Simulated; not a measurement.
# Ga6CuP6: the cost of one run

Program: an electronic-structure code. Level of theory: DFT PBE, scalar-relativistic, plane waves, PAW. These are calculated values, not measurements.

1 further run of the same task is left out (set aside as unsound or not needed).

## Step 1: The starting structure

The structure is hexagonal, space group P6_3mc (No. 186). Conventional cell: a = 3.881 Å, b = 3.881 Å, c = 6.394 Å, α = 90.00°, β = 90.00°, γ = 120.00°. Ga (site symmetry 3m) has 4 P at 2.38 to 2.39 Å as nearest neighbours. P (site symmetry 3m) is surrounded by 4 Ga at 2.38 to 2.39 Å.

Structure file:

```cif
data_structure
_symmetry_space_group_name_H-M 'P6_3mc'
_symmetry_Int_Tables_number 186
_cell_length_a 3.8811
_cell_length_b 3.8811
_cell_length_c 6.3938
_cell_angle_alpha 90.000
_cell_angle_beta 90.000
_cell_angle_gamma 120.000
_cell_volume 83.41
loop_
_atom_site_label
_atom_site_type_symbol
_atom_site_symmetry_multiplicity
_atom_site_Wyckoff_symbol
_atom_site_fract_x
_atom_site_fract_y
_atom_site_fract_z
_atom_site_occupancy
Ga1 Ga 2 b 0.66667 0.33333 0.49995 1
P1 P 2 b 0.66667 0.33333 0.87405 1
```

It goes back to an entry of the Materials Project, which need not be the stable form.

This cell was relaxed beforehand with the same method: volume 20.85 Å³/atom, gap on the mesh 1.29 eV.

## Step 2: The defect cell, relaxed

The supercell's rows are 0 0 1; -2 -1 0; 1 -1 0 in vectors of the relaxed cell. Atom 13 is the Cu that will move.

The input, input.yaml:

```yaml
crystal:
  lattice:
    - [0.0, 0.0, 6.3938253833]
    - [-5.8216461941, -3.3611289973, 0.0]
    - [5.8216461941, -3.3611289973, 0.0]
  atoms:
    - { symbol: Ga, position: [0.4999503395, 0.3333333333, 0.3333333333] }
    - { symbol: Ga, position: [0.4999503395, 1.0, 0.6666666667] }
    - { symbol: Ga, position: [0.4999503395, 0.6666666667, 0.0] }
    - { symbol: Ga, position: [0.9999503395, 0.3333333333, 1.0] }
    - { symbol: Ga, position: [0.9999503395, 1.0, 0.3333333333] }
    - { symbol: Ga, position: [0.9999503395, 0.6666666667, 0.6666666667] }
    - { symbol: P, position: [0.8740496605, 0.3333333333, 0.3333333333] }
    - { symbol: P, position: [0.8740496605, 1.0, 0.6666666667] }
    - { symbol: P, position: [0.8740496605, 0.6666666667, 0.0] }
    - { symbol: P, position: [0.3740496605, 0.3333333333, 1.0] }
    - { symbol: P, position: [0.3740496605, 1.0, 0.3333333333] }
    - { symbol: P, position: [0.3740496605, 0.6666666667, 0.6666666667] }
    - { symbol: Cu, position: [0.1626171177, -0.0100041383, -0.0151540286], spin: 1.0 }
basis:
  ecutwfc: 420
  xc_grid: 2
kpoints:
  mp_grid: { grid: [2, 3, 3], shift: [0.5, 0.0, 0.0] }
hamiltonian:
  xc: pbe
scf:
  occupations: { method: gaussian, width: 0.02 }
output:
  forces: true
  stress: false
  eigenvalues: true
  populations: true
  write_density: true
  write_potential: true
  elf: true
  volumetric_format: npy
magnetization:
  spin_polarized: true
relax:
  adjacent_minimum: "off"
  f_tol: 0.02
  max_steps: 60
```

Run with:

```
$ dft run input.yaml --threads 4 --pin off --max-ram 10240MiB --backend cpu --events-out ev --progress --plain --runs-dir out
```

Q: Estimate wall time and peak memory on 4 threads of Arm Neoverse V2, shared host.

About 73 s, with a peak of 0.84 GiB.
